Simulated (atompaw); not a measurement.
# Pseudopotential generation for molybdenum: PAW (atompaw), LDA (PW92)

Task: generate the file, and judge it by its logarithmic derivatives, its ghosts and its cutoff.

Program: atompaw 4.2.0.5. Reference atom: LDA (PW92), scalar-relativistic, spherical and spin-unpolarised. All values are calculated.

## 1. The design

The settings as typed:

```
element                 : molybdenum (Mo, Z = 42)
type                    : PAW
frozen core             : [Ar] 3d10 4s2
valence charge          : 12
reference configuration : 4p6 4d5 5s1 5p0
partial waves           : 5s (bound): rc 3.00 bohr; 5s channel at 1.1 Ry: rc 3.00 bohr; 4p (bound): rc 2.05 bohr; 5p (bound, empty): rc 3.00 bohr; 4d (bound): rc 1.95 bohr; 4d channel at 0.25 Ry: rc 3.00 bohr
local potential         : troulliermartins scheme with l = 3 at -0.5 Ry, radius 2.05 bohr
core correction         : smooth core density matched at 2.85 bohr
augmentation charge     : sinc compensation charge, radius 2.55 bohr; PAW radius 3.00 bohr; waves and projectors: custom rrkj gramschmidtortho
```

An earlier all-electron run gives the scale for the radii.

All-electron outer shells of the reference configuration (LDA (PW92), scalar-relativistic, ld1.x):

```tsv
shell	level (eV)	outermost node (bohr)	outermost maximum (bohr)
3d	-221.31	–	0.32
4s	-64.42	0.51	0.99
4p	-38.59	0.52	1.06
5s	-4.32	1.34	2.93
4d	-3.93	0.53	1.38
5p	-1.16	1.54	4.05
```

## 2. Generating the potential

File Mo.input:

```
Mo 42
LDA-PW scalarrelativistic loggrid 1500 logderivrange -5 5 251
5 5 4 0 0 0
5 0 1
5 1 0
4 2 5
0 0 0
c
c
c
c
v
c
c
v
v
c
v
2
3.00 2.55 2.05 2.85
y
1.1
n
n
y
0.25
n
custom rrkj gramschmidtortho sinc
3 -0.5 troulliermartins
3.00
3.00
2.05
3.00
1.95
3.00
PWSCFOUT
UPFDX 0.0125d0 UPFXMIN -7.d0 UPFZMESH 42.d0
END
```

Run with:

```sh
$ atompaw < Mo.input > Mo.log
```

The output, the file Mo (summary file):

```text
 Completed calculations for Mo (AE)

 Exchange-correlation type: LDA, Perdew-Wang correlation

 Radial integration grid is logarithmic 
 r0 =   2.0453037E-04 h =   8.5902757E-03   n =      1500 rmax =   8.0000000E+01

 Scalar relativistic calculation

 AEatom converged in  31 iterations
   nz     =  42.00
   delta  =       3.832326043253E-15

 All Electron Orbital energies:         
  n  l      occupancy      energy
  1  0      2.0000000E+00 -1.4549189E+03
  2  0      2.0000000E+00 -2.0553567E+02
  3  0      2.0000000E+00 -3.4942693E+01
  4  0      2.0000000E+00 -4.7351263E+00
  5  0      1.0000000E+00 -3.1766111E-01
  2  1      6.0000000E+00 -1.8388411E+02
  3  1      6.0000000E+00 -2.7847974E+01
  4  1      6.0000000E+00 -2.8363014E+00
  5  1      0.0000000E+00 -8.5319287E-02
  3  2      1.0000000E+01 -1.6265678E+01
  4  2      5.0000000E+00 -2.8904867E-01

 Total energy
   Total                    :    -8088.83861613943736

 ---
 Completed calculations for Mo (SC)

 Exchange-correlation type: LDA, Perdew-Wang correlation

 Radial integration grid is logarithmic 
 r0 =   2.0453037E-04 h =   8.5902757E-03   n =      1500 rmax =   8.0000000E+01

 Scalar relativistic calculation

 SCatom converged in   3 iterations
   nz     =  42.00
   delta  =       8.962206776918E-17

 Valence Electron Orbital energies:         
  n  l      occupancy      energy
   5  0      1.0000000E+00 -3.1766111E-01
   4  1      6.0000000E+00 -2.8363014E+00
   5  1      0.0000000E+00 -8.5319286E-02
   4  2      5.0000000E+00 -2.8904867E-01

 Total energy
   Total                    :    -8088.83861613858699
   Valence                  :     -315.40394026962360

 PAW parameters: 
       lmax =            2
         rc =    3.0055958373128777     
        irc =         1118
   rc_shape =    2.5529473814250387     
    rc_vloc =    2.0595189634594719     
    rc_core =    2.8545967131509236     
   Vloc: Norm-conserving Troullier-Martins with l= 3;e=  -5.0000E-01
   Projector type: RRKJ pseudization + Gram-Schmidt ortho.
   Sinc^2 compensation charge shape zeroed at   2.5529E+00

 Number of basis functions     6
 No.   n  nodes  l      Energy         Cp coeff         Occ
  1    5    4    0   -0.3176611E+00  0.1000000E+01  0.1000000E+01
  2  999    5    0    0.1100000E+01  0.1753069E-01  0.0000000E+00
  3    4    2    1   -0.2836301E+01  0.1000000E+01  0.6000000E+01
  4    5    3    1   -0.8531929E-01  0.8794516E+00  0.0000000E+00
  5    4    1    2   -0.2890487E+00  0.1000000E+01  0.5000000E+01
  6  999    2    2    0.2500000E+00 -0.2485922E+01  0.0000000E+00

 Eigenvalues of overlap operator (in the basis of projectors):
    1        3.99129528E-03
    2        6.02056609E-01
    3        1.55556602E+00
    4        2.53688993E+00
    5        2.18415678E+02
    6        1.61276925E+03

 Orbital leakage outside PAW augmentation regions
   orb  is_core?  %out_of_sphere
   1 0    T           0.00
   2 0    T           0.00
   3 0    T           0.00
   4 0    T           0.05
   5 0    F          61.86
   2 1    T           0.00
   3 1    T           0.00
   4 1    F           0.30
   5 1    F          87.16
   3 2    T           0.00
   4 2    F          14.34

 Summary of PAW energies
   Total valence energy     :   -315.40394163138313
   Smooth energy            :      1.01570158474270
   One center               :   -316.41964321612585
   Smooth kinetic           :     29.95134041612121
   Vloc energy              :    -23.85492435356517
   Smooth exch-corr         :     -9.14923052576861
   One-center xc            :   -229.26395477531923
```

It took 4.8 s on 1 thread, shared host.

Partial waves on a coarse radial grid (AE all-electron, PS pseudo):

```
r (bohr)    5p AE   5p PS    5s AE   5s PS
   0.115  -0.0508  0.0007  -0.1058  0.0298
   0.231   0.0772  0.0028   0.1002  0.0598
   0.346   0.1031  0.0062   0.1627  0.0897
   0.462   0.0382  0.0112   0.0500  0.1200
   0.577  -0.0494  0.0176  -0.1010  0.1500
   0.692  -0.1220  0.0256  -0.2139  0.1802
   0.808  -0.1665  0.0352  -0.2664  0.2107
   0.923  -0.1817  0.0465  -0.2622  0.2409
   1.038  -0.1733  0.0594  -0.2165  0.2710
   1.154  -0.1472  0.0741  -0.1436  0.3011
   1.269  -0.1098  0.0904  -0.0574  0.3306
   1.385  -0.0653  0.1084   0.0341  0.3599
   1.500  -0.0179  0.1278   0.1229  0.3882
   1.615   0.0303  0.1486   0.2061  0.4156
   1.731   0.0780  0.1708   0.2819  0.4421
   1.846   0.1232  0.1937   0.3481  0.4669
   1.962   0.1661  0.2176   0.4056  0.4904
   2.077   0.2056  0.2417   0.4535  0.5117
   2.192   0.2419  0.2659   0.4929  0.5309
   2.308   0.2752  0.2901   0.5247  0.5479
   2.423   0.3050  0.3135   0.5492  0.5622
   2.538   0.3318  0.3361   0.5673  0.5738
   2.654   0.3557  0.3575   0.5798  0.5825
   2.769   0.3767  0.3772   0.5873  0.5881
   2.885   0.3952  0.3953   0.5906  0.5907
   3.000   0.4111  0.4111   0.5900  0.5900
```

## 3. Logarithmic derivatives

Taken from the files of the generation run. The phase is arctan(r·u′/u) with u = r·R, unwrapped, with energies in Ry. A pole is an energy at which the radial function vanishes at the test radius. The pseudo phase is shifted by a multiple of π to meet the all-electron one at the reference energy. Levels narrower than the energy grid can be missing from the poles. The last column is the largest difference on the grid between −1 and +1 Ry.

| channel | radius (bohr) | reference (Ry) | poles AE | poles PS | window around the reference with phases within 0.05 rad (Ry) | largest difference near zero (rad) |
| --- | --- | --- | --- | --- | --- | --- |
| s | 3.01 | -0.32 | -4.74, 1.38 | 1.38 | -4.7 to 3.4 | 0.000 |
| p | 3.01 | -0.09 | -2.80, 2.37 | -2.80, 1.72 | below 0.6 | 0.058 |
| d | 3.01 | -0.29 | -0.00, 4.25 | -0.01, 0.38 | below 0.4 | 3.132 |

Phases (rad) along the scan:

```
E (Ry)    d AE    d PS    p AE    p PS
 -5.00   1.422   1.418   1.412   1.411
 -4.52   1.414   1.410   1.402   1.400
 -4.04   1.404   1.400   1.389   1.387
 -3.56   1.393   1.389   1.370   1.368
 -3.08   1.379   1.375   1.317   1.314
 -2.60   1.361   1.356  -1.744  -1.746
 -2.12   1.337   1.331  -1.799  -1.802
 -1.64   1.298   1.292  -1.843  -1.846
 -1.16   1.227   1.219  -1.905  -1.908
 -0.68   0.981   0.973  -2.014  -2.017
 -0.20  -1.306  -1.307  -2.273  -2.274
  0.28  -1.719  -1.719  -3.141  -3.160
  0.76  -1.881  -5.001  -4.171  -4.225
  1.24  -2.128  -5.170  -4.489  -4.555
  1.72  -2.912  -5.515  -4.619  -4.714
  2.20  -4.079  -6.376  -4.692  -4.871
  2.68  -4.438  -7.183  -4.746  -5.327
  3.16  -4.574  -7.490  -4.795  -7.249
  3.64  -4.649  -7.627  -4.847  -7.631
  4.12  -4.700  -7.703  -4.918  -7.737
  4.60  -4.742  -7.753  -5.041  -7.792
```

## 4. Cutoff and ghost test in a Bessel basis

This step uses the generator's waves and projectors in a separate script. Basis: spherical Bessel functions vanishing at 20 bohr, q² up to the cutoff; potential fixed at the reference.

All-electron valence levels (Ry): 5s -0.3177, 4p -2.8363, 5p -0.0853, 4d -0.2890. The lowest levels of each channel (Ry) by cutoff; the last column sums, over occupied levels, occupation times the distance from the level at 400 Ry. A positive value at high cutoff is not a bound level.

```
cutoff (Ry)      s #1     s #2     p #1     p #2     d #1    f #1  Σ f·Δε (mRy)
          8   -5.2672  -0.3176  -1.8525  -0.0853  -0.0406  0.1072        7144.9
         10   -7.5836  -0.3177  -2.5165  -0.0853  -0.1334  0.1072        2697.2
         15  -10.0420  -0.3177  -2.8259  -0.0853  -0.2531  0.1072         242.8
         18  -10.6142  -0.3177  -2.8345  -0.0853  -0.2771  0.1072          70.8
         21  -10.7400  -0.3177  -2.8357  -0.0853  -0.2840  0.1072          29.1
         30  -10.8043  -0.3177  -2.8361  -0.0853  -0.2887  0.1072           2.9
         35  -10.8060  -0.3177  -2.8363  -0.0853  -0.2888  0.1072           1.9
         40  -10.8064  -0.3177  -2.8363  -0.0853  -0.2889  0.1072           1.1
         45  -10.8074  -0.3177  -2.8363  -0.0853  -0.2890  0.1072           0.6
         50  -10.8090  -0.3177  -2.8363  -0.0853  -0.2890  0.1072           0.3
         55  -10.8097  -0.3177  -2.8363  -0.0853  -0.2890  0.1072           0.2
        400  -10.8107  -0.3177  -2.8363  -0.0853  -0.2891  0.1072           0.0
```

The sum stays within 10 mRy from 30 Ry and within 1 mRy from 45 Ry. The sum leaves out empty levels, which can need more. Ghost test: ghost state, bound below the all-electron valence or empty levels of the same l: s at -147.1 eV.

## 5. What came out

```
                                                quantity                              value
               cutoffs for 10 and 1 mRy, occupied levels                    30 Ry and 45 Ry
                                            bound ghosts                    s at -147.09 eV
largest phase difference near zero energy, channels read                          3.132 rad
         lowest eigenvalue of the overlap (Bessel basis)                          0.214 (s)
        share of valence orbitals outside the PAW sphere  5s 62 %, 4p 0 %, 5p 87 %, 4d 14 %
                                                UPF file                            written
```

What this shows: A bound ghost (s) makes it unfit for use: electrons can fall into a state that the atom doesn't have. The potential is soft on the atom at that tolerance: the looser tolerance needs 30 Ry. The slowest occupied level is 4d: taken alone it needs 30 Ry to come within 1 mRy, against 21 Ry for 4p. Near zero energy the largest phase difference among the channels read is 3.13 rad, in the d channel. A step near π is an extra or missing state, not a misfit of shape. In the p channel the atom's pole at 2.37 Ry sits lower, at 1.72 Ry, in the pseudo curve. All of this concerns the isolated atom, not yet a solid.
